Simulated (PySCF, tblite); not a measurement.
**C4H10BClGe: geometry, infrared bands and NMR shifts**

Wanted: the infrared bands and NMR shifts of C4H10BClGe (`BC[C@@H](Cl)[GeH2][CH]=C`), by calculation.

Programs: tblite 0.8.0 and PySCF 2.14.0, with density-fitted response routines of our own. Each step states its level of theory. These are calculated values for one molecule in the gas phase, unless marked as measured. Atoms count from 0, in the outputs and in this text.

## Step 1: Starting geometry

17 atoms, charge 0, multiplicity 1; geometry from: force field or distance geometry start.

Bonds of the start (Å): B0–C1 1.59, C1–C2 1.54, C2–Cl3 1.77, C2–Ge4 1.94, Ge4–C5 1.92, C5–C6 1.33, B0–H7 1.18, B0–H8 1.18, C1–H9 1.12, C1–H10 1.10, C2–H11 1.12, Ge4–H12 1.55, Ge4–H13 1.55, C5–H14 1.08, C6–H15 1.10, C6–H16 1.08.

## Step 2: Relaxing the molecule with GFN2-xTB

The job: settings as JSON, then the geometry in Å.

```
{"job": {"kind": "relax", "xc": "GFN2-xTB", "basis": "xTB"}, "charge": 0, "multiplicity": 1}
B     -2.844200    -0.661700     0.353500
C     -1.396500    -0.345300    -0.214800
C     -0.693100     0.768600     0.582400
Cl    -0.326500     0.267100     2.239800
Ge     0.956500     1.285500    -0.302800
C      2.039200    -0.259200    -0.681300
C      2.554200    -0.988200     0.306700
H     -3.108500    -1.729800     0.770600
H     -3.671900     0.184500     0.360400
H     -0.785600    -1.278100    -0.152900
H     -1.498200    -0.053700    -1.271700
H     -1.359100     1.667600     0.620900
H      0.599500     1.977600    -1.642600
H      1.748500     2.279600     0.579600
H      2.244800    -0.516800    -1.708400
H      2.366800    -0.731100     1.360000
H      3.167200    -1.854600     0.087600
```

Run with:

```sh
OMP_NUM_THREADS=1 python probes_run.py task.json out
```

One launch serves the whole session: the jobs run in the order shown.

What it wrote:

```text
step      E/eV     max force
  0    -579.43955    1.382
  1    -579.52245    0.736
  2    -579.56096    0.582
  3    -579.57401    0.411
  4    -579.58244    0.201
  5    -579.58988    0.237
  6    -579.59380    0.216
  7    -579.59774    0.156
  8    -579.60055    0.142
  9    -579.60307    0.103
 10    -579.60460    0.096
 11    -579.60542    0.067
 12    -579.60601    0.062
 13    -579.60669    0.066
 14    -579.60751    0.077
 15    -579.60836    0.073
 16    -579.60917    0.065
 17    -579.61007    0.071
 18    -579.61112    0.081
 19    -579.61220    0.085
 20    -579.61317    0.089
 21    -579.61407    0.078
 22    -579.61500    0.078
 23    -579.61591    0.070
 24    -579.61659    0.066
 25    -579.61703    0.056
 26    -579.61745    0.050
 27    -579.61800    0.085
 28    -579.61870    0.104
 29    -579.61949    0.095
 30    -579.62028    0.068
 31    -579.62102    0.055
 32    -579.62176    0.080
 33    -579.62257    0.090
 34    -579.62362    0.092
 35    -579.62505    0.119
 36    -579.62677    0.138
 37    -579.62845    0.117
 38    -579.62985    0.087
 39    -579.63095    0.090
 40    -579.63153    0.142
 41    -579.63318    0.128
 42    -579.63456    0.112
 43    -579.63582    0.079
 44    -579.63677    0.082
 45    -579.63772    0.087
 46    -579.63863    0.079
 47    -579.63951    0.089
 48    -579.64020    0.062
 49    -579.64082    0.050
 50    -579.64114    0.043
 51    -579.64140    0.039
 52    -579.64165    0.033
 53    -579.64184    0.032
 54    -579.64208    0.034
 55    -579.64240    0.043
 56    -579.64281    0.058
 57    -579.64324    0.054
 58    -579.64367    0.059
 59    -579.64418    0.062
 60    -579.64494    0.070
 61    -579.64597    0.092
 62    -579.64653    0.158
 63    -579.64758    0.070
 64    -579.64820    0.058
 65    -579.64937    0.067
 66    -579.65007    0.074
 67    -579.65126    0.061
 68    -579.65184    0.042
 69    -579.65219    0.034
 70    -579.65243    0.036
 71    -579.65268    0.032
 72    -579.65293    0.024
 73    -579.65313    0.025
 74    -579.65323    0.022
 75    -579.65334    0.020
 76    -579.65342    0.018
 77    -579.65351    0.021
 78    -579.65362    0.028
 79    -579.65378    0.030
 80    -579.65396    0.035
 81    -579.65412    0.034
 82    -579.65423    0.025
 83    -579.65431    0.025
 84    -579.65437    0.019
 85    -579.65441    0.015
 86    -579.65444    0.016
 87    -579.65449    0.018
 88    -579.65456    0.031
 89    -579.65466    0.037
 90    -579.65477    0.028
 91    -579.65484    0.019
 92    -579.65489    0.020
 93    -579.65494    0.019
 94    -579.65503    0.026
 95    -579.65515    0.022
 96    -579.65524    0.020
 97    -579.65534    0.025
 98    -579.65547    0.027
 99    -579.65565    0.034
100    -579.65586    0.043
101    -579.65602    0.044
102    -579.65615    0.054
103    -579.65633    0.031
104    -579.65652    0.024
105    -579.65668    0.036
106    -579.65691    0.032
107    -579.65710    0.028
108    -579.65729    0.028
109    -579.65748    0.024
110    -579.65764    0.043
111    -579.65770    0.053
112    -579.65779    0.064
113    -579.65796    0.039
114    -579.65806    0.026
115    -579.65818    0.019
116    -579.65828    0.024
117    -579.65837    0.024
118    -579.65852    0.030
119    -579.65871    0.042
120    -579.65893    0.037
121    -579.65912    0.032
122    -579.65930    0.034
123    -579.65952    0.043
124    -579.65982    0.056
125    -579.66029    0.067
126    -579.66078    0.057
127    -579.66115    0.079
128    -579.66147    0.045
129    -579.66170    0.039
130    -579.66192    0.028
131    -579.66204    0.031
132    -579.66219    0.033
133    -579.66236    0.037
134    -579.66258    0.036
135    -579.66274    0.020
136    -579.66282    0.019
137    -579.66286    0.016
138    -579.66290    0.017
139    -579.66295    0.019
140    -579.66298    0.013
141    -579.66300    0.012
142    -579.66301    0.008
```

Hardware: 1 thread of AMD EPYC, shared host.

Along the way: (not every step is listed)

```csv
step,energy from step 0 (eV),largest force (eV/Å)
0,0.0000,1.3824
1,-0.0829,0.7355
2,-0.1214,0.5821
3,-0.1345,0.4108
4,-0.1429,0.2005
5,-0.1503,0.2366
6,-0.1542,0.2160
7,-0.1582,0.1560
8,-0.1610,0.1417
20,-0.1736,0.0888
32,-0.1822,0.0798
44,-0.1972,0.0822
56,-0.2033,0.0581
68,-0.2123,0.0421
80,-0.2144,0.0346
92,-0.2153,0.0203
104,-0.2170,0.0244
116,-0.2187,0.0244
128,-0.2219,0.0455
137,-0.2233,0.0161
138,-0.2233,0.0166
139,-0.2234,0.0189
140,-0.2234,0.0127
141,-0.2234,0.0121
142,-0.2235,0.0075
```

Distances of close pairs at the start and the end, largest changes first:

```csv
bond,before (Å),after (Å),change (Å)
C2–Ge4,1.942,1.997,+0.055
Ge4–H13,1.547,1.501,-0.046
Ge4–H12,1.550,1.513,-0.037
C2–H11,1.119,1.090,-0.029
Ge4–C5,1.924,1.950,+0.026
C1–H9,1.117,1.095,-0.022
C6–H15,1.100,1.079,-0.022
C1–C2,1.540,1.521,-0.019
```

The next job starts from the end point, and lists it.

## Step 3: Vibrational analysis with GFN2-xTB

The job: settings as JSON, then the geometry in Å.

```
{"job": {"kind": "ir", "xc": "GFN2-xTB", "basis": "xTB"}, "charge": 0, "multiplicity": 1}
B     -2.994472    -0.651503     0.332097
C     -1.591818    -0.271197    -0.265716
C     -0.777917     0.761335     0.498603
Cl    -0.348774     0.110847     2.108862
Ge     0.983981     1.207353    -0.329560
C      2.049452    -0.414614    -0.522204
C      2.927471    -0.818457     0.381220
H     -3.555745    -1.584248    -0.093027
H     -3.491350     0.001739     1.163162
H     -0.975389    -1.162717    -0.421307
H     -1.768714     0.130243    -1.273384
H     -1.376933     1.650651     0.694803
H      0.740549     1.842754    -1.681038
H      1.683463     2.203660     0.548968
H      1.881739    -1.017166    -1.406579
H      3.116395    -0.242852     1.273843
H      3.491064    -1.733799     0.278245
```

What it wrote:

```text
mode    cm-1     km/mol
  1      31.9      0.11
  2      39.5      0.79
  3      86.7      0.63
  4     102.5      0.12
  5     127.9      1.26
  6     141.9      1.89
  7     183.8      1.90
  8     246.7      0.72
  9     279.1      6.27
 10     333.6      1.75
 11     436.6     56.04
 12     480.2     18.99
 13     555.0     12.03
 14     557.5     16.95
 15     607.9     14.17
 16     639.9      7.89
 17     683.6    322.06
 18     704.6     25.76
 19     806.4    176.94
 20     816.7      6.99
 21     865.9    191.77
 22     917.9     19.87
 23     953.7      7.24
 24     994.6      7.80
 25    1024.3     19.19
 26    1054.2      5.55
 27    1112.8     20.53
 28    1129.7     17.48
 29    1190.0     32.36
 30    1211.8     35.88
 31    1251.0      3.55
 32    1310.2     25.78
 33    1400.4      3.76
 34    1423.9     18.28
 35    1654.5      3.37
 36    1901.8    374.98
 37    2010.7    419.62
 38    2648.9     85.34
 39    2686.6    118.89
 40    2889.3     25.06
 41    2942.0      2.32
 42    2945.6     28.23
 43    3019.5     33.93
 44    3067.8     28.48
 45    3093.8     40.27
```

Hardware: 1 thread of AMD EPYC, shared host.

The strongest bands and the atoms that carry them (share of the mass-weighted mode):

```csv
cm⁻¹,km/mol,atoms
437,56.0,"H12 35 %, H13 31 %, Ge4 14 %"
684,322.1,"H12 42 %, H13 33 %"
806,176.9,"H13 49 %, H12 48 %"
866,191.8,"H8 26 %, B0 25 %, H7 22 %, C1 12 %"
1902,375.0,"H12 87 %, H13 12 %"
2011,419.6,"H13 86 %, H12 12 %"
2649,85.3,"H7 56 %, H8 40 %"
2687,118.9,"H8 52 %, H7 37 %, B0 11 %"
```

## Step 4: NMR shieldings: PBE0/pcSseg-1

Same as in step 3 but for these lines:

```diff
@@ -1,2 +1,2 @@
-{"job": {"kind": "ir", "xc": "GFN2-xTB", "basis": "xTB"}, "charge": 0, "multiplicity": 1}
+{"job": {"kind": "nmr", "xc": "PBE0", "basis": "pcSseg-1"}, "charge": 0, "multiplicity": 1}
 B     -2.994472    -0.651503     0.332097
```

Level: GIAO PBE0/pcSseg-1 NMR shielding, non-relativistic, gas phase.

What it wrote:

```text
coarse grid: 64352 points
cycle   1  E = -2719.4480569759  dE = -1.865e-01  |g| = 9.090e-01  |ddm| = 3.706e+00
cycle   2  E = -2719.4258809057  dE =  2.218e-02  |g| = 9.245e-01  |ddm| = 1.038e+00
cycle   3  E = -2719.5238968152  dE = -9.802e-02  |g| = 8.641e-02  |ddm| = 6.481e-01
cycle   4  E = -2719.5250477086  dE = -1.151e-03  |g| = 3.009e-02  |ddm| = 1.010e-01
cycle   5  E = -2719.5252772716  dE = -2.296e-04  |g| = 8.381e-03  |ddm| = 3.522e-02
cycle   6  E = -2719.5252942229  dE = -1.695e-05  |g| = 1.865e-03  |ddm| = 9.634e-03
cycle   7  E = -2719.5252949095  dE = -6.866e-07  |g| = 7.778e-04  |ddm| = 2.296e-03
final grid: 134544 points
cycle   8  E = -2719.5253294337  dE =  2.143e-07  |g| = 1.308e-03  |ddm| = 2.858e-03
cycle   9  E = -2719.5253285049  dE =  9.288e-07  |g| = 2.303e-03  |ddm| = 2.779e-03
cycle  10  E = -2719.5253298777  dE = -1.373e-06  |g| = 9.843e-05  |ddm| = 1.731e-03
cycle  11  E = -2719.5253298800  dE = -2.222e-09  |g| = 1.706e-05  |ddm| = 9.740e-05
cycle  12  E = -2719.5253298800  dE = -5.730e-11  |g| = 6.039e-06  |ddm| = 2.148e-05
converged SCF energy = -2719.5253298800

GIAO shielding tensors (ppm)
atom      isotropic    diamagn.    paramagn.     s11        s22        s33       span
  0 B        6.961     190.990    -184.029    -69.598    -34.449    124.930    194.528
  1 C      144.307     250.501    -106.194    107.195    151.989    173.738     66.543
  2 C      133.859     251.893    -118.033    112.807    132.429    156.342     43.536
  3 Cl     810.047    1149.545    -339.498    582.731    791.096   1056.314    473.583
  4 Ge    1461.391    2754.963   -1293.571   1398.873   1482.939   1502.362    103.489
  5 C       51.428     259.043    -207.614    -63.381     40.161    177.506    240.887
  6 C       38.928     252.841    -213.913    -86.041     42.458    160.368    246.409
  7 H       23.615      28.790      -5.175     16.191     26.756     27.898     11.707
  8 H       23.401      29.230      -5.830     13.809     26.639     29.755     15.946
  9 H       29.060      31.879      -2.818     24.305     28.659     34.217      9.913
 10 H       30.102      30.913      -0.812     24.784     28.375     37.146     12.362
 11 H       27.597      32.864      -5.267     23.092     26.623     33.075      9.983
 12 H       27.221      29.444      -2.223     21.050     21.767     38.847     17.797
 13 H       27.494      29.989      -2.495     21.173     22.594     38.715     17.542
 14 H       25.146      31.895      -6.749     23.352     24.013     28.072      4.720
 15 H       25.353      30.969      -5.616     20.666     24.278     31.116     10.450
 16 H       24.947      28.297      -3.351     21.617     24.376     28.846      7.229
```

Run time: 92 s. Hardware: 1 thread of AMD EPYC, shared host; peak memory 0.93 GiB.

Shifts follow as δ = σ(reference) − σ, with reference shieldings (ppm) from runs at the same level and on the same kind of geometry: ¹H TMS 31.72, ¹³C TMS 186.9, ¹¹B BF3·OEt2 100.1, ⁷³Ge GeMe4 1331, ³⁵Cl HCl 950. The references are single molecules in the gas phase. Atoms listed in one row are averaged.

```csv
atoms,environment,σ (ppm),δ (ppm)
C6,terminal =CH2 carbon,38.9,148.0
C5,alkene CH,51.4,135.5
C2,sp3 CH bonded to Cl and Ge,133.9,53.1
C1,sp3 CH2 bonded to B,144.3,42.6
"H7, H8",hydrogen on a boron bonded to C,23.51,8.21
H16,hydrogen on a terminal =CH2 carbon,24.95,6.77
H14,hydrogen on an alkene CH,25.15,6.57
H15,hydrogen on a terminal =CH2 carbon,25.35,6.36
H12,hydrogen on a germanium bonded to 2 C,27.22,4.50
H13,hydrogen on a germanium bonded to 2 C,27.49,4.22
H11,hydrogen on an sp3 CH bonded to Cl and Ge,27.60,4.12
H9,hydrogen on an sp3 CH2 bonded to B,29.06,2.66
H10,hydrogen on an sp3 CH2 bonded to B,30.10,1.62
B0,"boron bonded to C, 2 H",7.0,93.1
Cl3,chlorine bonded to C,810,140
Ge4,"germanium bonded to 2 C, 2 H",1461,-130
```

The run also stored atomic charges by several schemes (e):

```csv
atoms,Mulliken,IAO,Hirshfeld,ESP fit
B0,0.22,0.08,0.17,0.40
C1,-0.38,-0.41,-0.15,-0.14
C2,-0.50,-0.31,-0.07,-0.18
Cl3,-0.13,-0.11,-0.06,-0.15
Ge4,0.57,0.63,0.32,0.25
C5,-0.50,-0.39,-0.13,-0.21
C6,-0.11,-0.27,-0.08,-0.33
```

Mayer bond orders: B0–C1 0.99, C1–C2 0.97, C2–Cl3 0.96, C2–Ge4 0.81, Ge4–C5 0.91, C5–C6 1.95.

## Step 5: Summary of results

```
                                                              quantity                                                     value
                             strongest single infrared mode (GFN2-xTB)                                     2011 cm⁻¹, 420 km/mol
                                          zero-point energy (GFN2-xTB)                                             75.1 kcal/mol
                                ¹³C shifts against TMS (PBE0/pcSseg-1)                              148.0, 135.5, 53.1, 42.6 ppm
¹H shifts against TMS (PBE0/pcSseg-1, means over atoms taken as alike)  8.21, 6.77, 6.57, 6.36, 4.50, 4.22, 4.12, 2.66, 1.62 ppm
                           ¹¹B shifts against BF3·OEt2 (PBE0/pcSseg-1)                                                  93.1 ppm
                               ³⁵Cl shifts against HCl (PBE0/pcSseg-1)                                                   140 ppm
                             ⁷³Ge shifts against GeMe4 (PBE0/pcSseg-1)                                                  -130 ppm
```

What this shows: Over 142 steps the energy fell by 0.223 eV; of the close pairs, C2–Ge4 changed most, 1.942 to 1.997 Å. No mode is imaginary among the 45: a minimum at this level. The strongest single mode, at 2011 cm⁻¹, moves mainly H13. Unscaled tight-binding wavenumbers are off by several per cent, some by more. Its intensities can rank the bands wrongly. C6 (terminal =CH2 carbon) lies farthest downfield among carbon, at 148.0 ppm; an sp2 carbon of a C=C bond. At PBE0/pcSseg-1: Shielding is most anisotropic at Cl3 (span 474 ppm, paramagnetic term -339 ppm). Spin-orbit coupling is left out, which matters for shieldings and couplings at and beside the heavy atoms.
